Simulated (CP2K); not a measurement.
# MNDO run of CH2ClNSn (SMILES N#[C][SnH2][Cl])

Aim: the vertical electron affinity of CH2ClNSn at MNDO, from 2 runs. 

The calculation is run with CP2K 2026.2.

2 further runs of the same task are left out: 2 set aside as unsound or not needed.

## Step 1: The system as given

CH2ClNSn: 6 atoms, total charge 0, spin state singlet. As SMILES, `N#[C][SnH2][Cl]`. The coordinates come from a PBE0-D4/def2-TZVP relaxation.

Bond lengths: N1–C2 1.152 Å, C2–Sn3 2.106 Å, Sn3–Cl4 2.312 Å, Sn3–H5 1.692 Å, Sn3–H6 1.692 Å. Angles: N1–C2–Sn3 178.7°, C2–Sn3–Cl4 105.2°, C2–Sn3–H5 108.3°, C2–Sn3–H6 108.3°, Cl4–Sn3–H5 108.4°, Cl4–Sn3–H6 108.4°, H5–Sn3–H6 117.5°.

## Step 2: Energy and gradient at MNDO

calc.inp

```
&GLOBAL
  PROJECT calc
  RUN_TYPE ENERGY_FORCE
  PRINT_LEVEL MEDIUM
&END GLOBAL

&FORCE_EVAL
  METHOD Quickstep
  &DFT
    CHARGE 0
    MULTIPLICITY 1
    &QS
      METHOD MNDO
      EPS_DEFAULT 1.0E-10
      &SE
        &COULOMB
          CUTOFF [angstrom] 50
          RC_RANGE [angstrom] 0
        &END COULOMB
        &EXCHANGE
          CUTOFF [angstrom] 50
          RC_RANGE [angstrom] 0
        &END EXCHANGE
      &END SE
    &END QS
    &POISSON
      PERIODIC NONE
      POISSON_SOLVER ANALYTIC
    &END POISSON
    &SCF
      SCF_GUESS ATOMIC
      EPS_SCF 1.0E-07
      MAX_SCF 50
      &OT ON
        MINIMIZER DIIS
        PRECONDITIONER FULL_SINGLE_INVERSE
      &END OT
      &OUTER_SCF
        EPS_SCF 1.0E-07
        MAX_SCF 10
      &END OUTER_SCF
    &END SCF
    &PRINT
      &MOMENTS
        PERIODIC F
        REFERENCE COM
        MAX_MOMENT 1
      &END MOMENTS
      &MO_CUBES
        NLUMO 5
        NHOMO -1
        WRITE_CUBE F
      &END MO_CUBES
      &HIRSHFELD OFF
      &END HIRSHFELD
    &END PRINT
  &END DFT
  &SUBSYS
    &CELL
      ABC [angstrom] 15.7 15 14.5
      PERIODIC NONE
    &END CELL
    &COORD
      UNIT bohr
      N      3.4113336    -3.0634350     2.0361799
      C      1.9740079    -1.6742973     1.1740868
      Sn    -0.6003660     0.9354144    -0.3756776
      Cl    -3.6547303    -1.4964741    -2.3345677
      H      0.9219974     2.6384356    -2.6117905
      H     -1.9728741     2.5392250     2.0246526
    &END COORD
    &TOPOLOGY
      &CENTER_COORDINATES
      &END CENTER_COORDINATES
    &END TOPOLOGY
  &END SUBSYS
  &PRINT
    &FORCES ON
    &END FORCES
  &END PRINT
&END FORCE_EVAL
```

On the command line:

```sh
$ OMP_NUM_THREADS=1 cp2k.psmp -i calc.inp -o calc.out
```

Output, shortened:

```text
CP2K| version string:                                       CP2K version 2026.2
[...]
 GLOBAL| Method name                                                        CP2K
[...]
 GLOBAL| Run type                                                   ENERGY_FORCE
[...]
                             - Atoms:                                          6
[...]
                             - Spherical basis functions:                     18
[...]
 Number of electrons:                                                         22
[...]
     1 OT DIIS     0.80E-01    0.0     0.40997477       -25.6641469631 -2.57E+01
[...]
    15 OT DIIS     0.80E-01    0.0     0.00000006       -29.8514858570 -1.71E-12
  *** SCF run converged in    15 steps ***
  Core-core repulsion energy [eV]:                            940.10313867692730
  Core Hamiltonian energy [eV]:                             -1313.70498800714540
  Two-electron integral energy [eV]:                         -877.39678202368725
  Electronic energy [eV]:                                   -1752.40337901898920
  Total energy [eV]:                                         -812.30024034206167
  Atomic reference energy [eV]:                               813.53848869761998
  Heat of formation [kcal/mol]:                                28.55468769350603
[...]
 SE_DIPOLE| Moment [Debye]          0.43707124      -3.88035140       0.18559591
 SE_DIPOLE| Derivative [a.u.]       0.00000000       0.00000000       0.00000000
 *** WARNING in qs_scf_post_se.F:140 :: Printing of MO cube files not ***
 *** implemented for Semi-Empirical method.                           ***
 ENERGY| Total FORCE_EVAL ( QS ) energy [hartree]            -29.851485856951427
 FORCES| Atomic forces [hartree/bohr]
 FORCES|   Atom     x               y               z               |f|
 FORCES|      1  2.00403790E-02 -1.99395004E-02  1.20867569E-02   3.07455714E-02
 FORCES|      2 -6.00265148E-02  6.00128794E-02 -3.62026999E-02   9.22787281E-02
 FORCES|      3  3.77136975E-02 -1.32796854E-02  2.32586957E-02   4.62562423E-02
 FORCES|      4  3.75505875E-03  2.41865508E-03  2.39573421E-03   5.06852060E-03
 FORCES|      5 -1.23189912E-02 -1.50022175E-02  1.77645168E-02   2.63135352E-02
 FORCES|      6  1.08363707E-02 -1.42101312E-02 -1.93030037E-02   2.63051461E-02
 FORCES| Sum    -2.08166817E-16 -2.49800181E-16  4.02455846E-16
 FORCES| Total atomic force                                       5.17401452E-16
[...]
```

Wall time 1.4 s (1 thread of Intel Xeon Platinum 8488C (Sapphire Rapids), shared host); peak memory 0.19 GiB.

## Step 3: The doublet anion, same level

qs.inp

```
&GLOBAL
    PROJECT_NAME qs
    RUN_TYPE ENERGY_FORCE
    PRINT_LEVEL MEDIUM
&END GLOBAL

&FORCE_EVAL
    METHOD QS
    &DFT
        CHARGE -1
        MULTIPLICITY 2
        LSD T
        &QS
            METHOD MNDO
            EPS_DEFAULT 1.0E-10
            &SE
                &COULOMB
                    CUTOFF [angstrom] 50
                    RC_RANGE [angstrom] 0
                &END COULOMB
                &EXCHANGE
                    CUTOFF [angstrom] 50
                    RC_RANGE [angstrom] 0
                &END EXCHANGE
            &END SE
        &END QS
        &POISSON
            PERIODIC NONE
            POISSON_SOLVER ANALYTIC
        &END POISSON
        ! self-consistent field
        &SCF
            SCF_GUESS ATOMIC
            EPS_SCF 1.0E-07
            MAX_SCF 50
            &OT
                MINIMIZER DIIS
                PRECONDITIONER FULL_ALL
            &END OT
            &OUTER_SCF
                EPS_SCF 1.0E-07
                MAX_SCF 10
            &END OUTER_SCF
        &END SCF
        &PRINT
            &MOMENTS
                PERIODIC F
                REFERENCE COM
                MAX_MOMENT 1
            &END MOMENTS
            &MO_CUBES
                NLUMO 3
                NHOMO -1
                WRITE_CUBE F
            &END MO_CUBES
            &HIRSHFELD OFF
            &END HIRSHFELD
        &END PRINT
    &END DFT
    &SUBSYS
        ! box in angstrom
        &CELL
            ABC 15.7 15 14.5
            PERIODIC NONE
        &END CELL
        &COORD
            UNIT bohr
            N      3.4113336    -3.0634350     2.0361799
            C      1.9740079    -1.6742973     1.1740868
            Sn    -0.6003660     0.9354144    -0.3756776
            Cl    -3.6547303    -1.4964741    -2.3345677
            H      0.9219974     2.6384356    -2.6117905
            H     -1.9728741     2.5392250     2.0246526
        &END COORD
        &TOPOLOGY
            &CENTER_COORDINATES
            &END CENTER_COORDINATES
        &END TOPOLOGY
    &END SUBSYS
    ! extra output
    &PRINT
        &FORCES ON
        &END FORCES
    &END PRINT
&END FORCE_EVAL
```

On the command line:

```sh
$ OMP_NUM_THREADS=1 cp2k.psmp qs.inp > qs.out
```

Output, shortened:

```text
CP2K| version string:                                       CP2K version 2026.2
[...]
 GLOBAL| Method name                                                        CP2K
[...]
 GLOBAL| Run type                                                   ENERGY_FORCE
[...]
                             - Atoms:                                          6
[...]
                             - Spherical basis functions:                     18
[...]
 Number of electrons:                                                         12
[...]
     1 OT DIIS     0.15E+00    0.0     0.22974956       -26.0846519870 -2.61E+01
[...]
    11 OT DIIS     0.15E+00    0.0     0.00000007       -29.9636011048 -1.03E-11
  *** SCF run converged in    11 steps ***
  Core-core repulsion energy [eV]:                            940.10313867692730
  Core Hamiltonian energy [eV]:                             -1350.09469813313808
  Two-electron integral energy [eV]:                         -810.71898386009434
  Electronic energy [eV]:                                   -1755.45419006318525
  Total energy [eV]:                                         -815.35105138625795
  Atomic reference energy [eV]:                               813.53848869761998
  Heat of formation [kcal/mol]:                               -41.79869189135483
[...]
 SE_DIPOLE| Moment [Debye]          0.21337271      -2.60856080       0.07253576
 SE_DIPOLE| Derivative [a.u.]       0.00000000       0.00000000       0.00000000
 *** WARNING in qs_scf_post_se.F:140 :: Printing of MO cube files not ***
 *** implemented for Semi-Empirical method.                           ***
 ENERGY| Total FORCE_EVAL ( QS ) energy [hartree]            -29.963601104757522
 FORCES| Atomic forces [hartree/bohr]
 FORCES|   Atom     x               y               z               |f|
 FORCES|      1  2.89229430E-02 -2.91842823E-02  1.73901659E-02   4.46170017E-02
 FORCES|      2 -5.14394658E-02  5.66389159E-02 -3.08766757E-02   8.25066939E-02
 FORCES|      3  2.60102527E-02 -2.58856984E-03  1.61848413E-02   3.07438291E-02
 FORCES|      4 -1.10248501E-02 -9.90120622E-03 -7.09534453E-03   1.64293980E-02
 FORCES|      5 -3.10626669E-03 -7.71959317E-03  1.31963471E-02   1.56007881E-02
 FORCES|      6  1.06373868E-02 -7.24526436E-03 -8.79933406E-03   1.55908991E-02
 FORCES| Sum     2.77555756E-16  1.11022302E-16  4.02455846E-16
 FORCES| Total atomic force                                       5.01332083E-16
[...]
```

Run time: 2.1 s. Hardware: 1 thread of Intel Xeon Platinum 8488C (Sapphire Rapids), shared host; peak memory 0.19 GiB.

## Step 4: Outcome

Level: MNDO.

| quantity | value |
| --- | --- |
| singlet CH2ClNSn: total energy | -29.85149 Eh |
| singlet CH2ClNSn: dipole moment | 3.91 D |
| singlet CH2ClNSn: heat of formation at this unrelaxed shape | 28.6 kcal/mol |
| singlet CH2ClNSn: largest force on an atom | 4.745 eV/Å |
| doublet anion: total energy | -29.96360 Eh |
| doublet anion: heat of formation at this unrelaxed shape | -41.8 kcal/mol |
| doublet anion: largest force on an atom | 4.243 eV/Å |
| vertical electron affinity (to the doublet anion) | 3.051 eV |

What this shows: At fixed nuclei the extra electron is bound by 3.05 eV (70 kcal/mol). The largest force (singlet CH2ClNSn) is 4.75 eV/Å: the shape isn't a stationary point for this species at this level. A minimal valence basis can't be trusted even for the sign of an electron affinity.
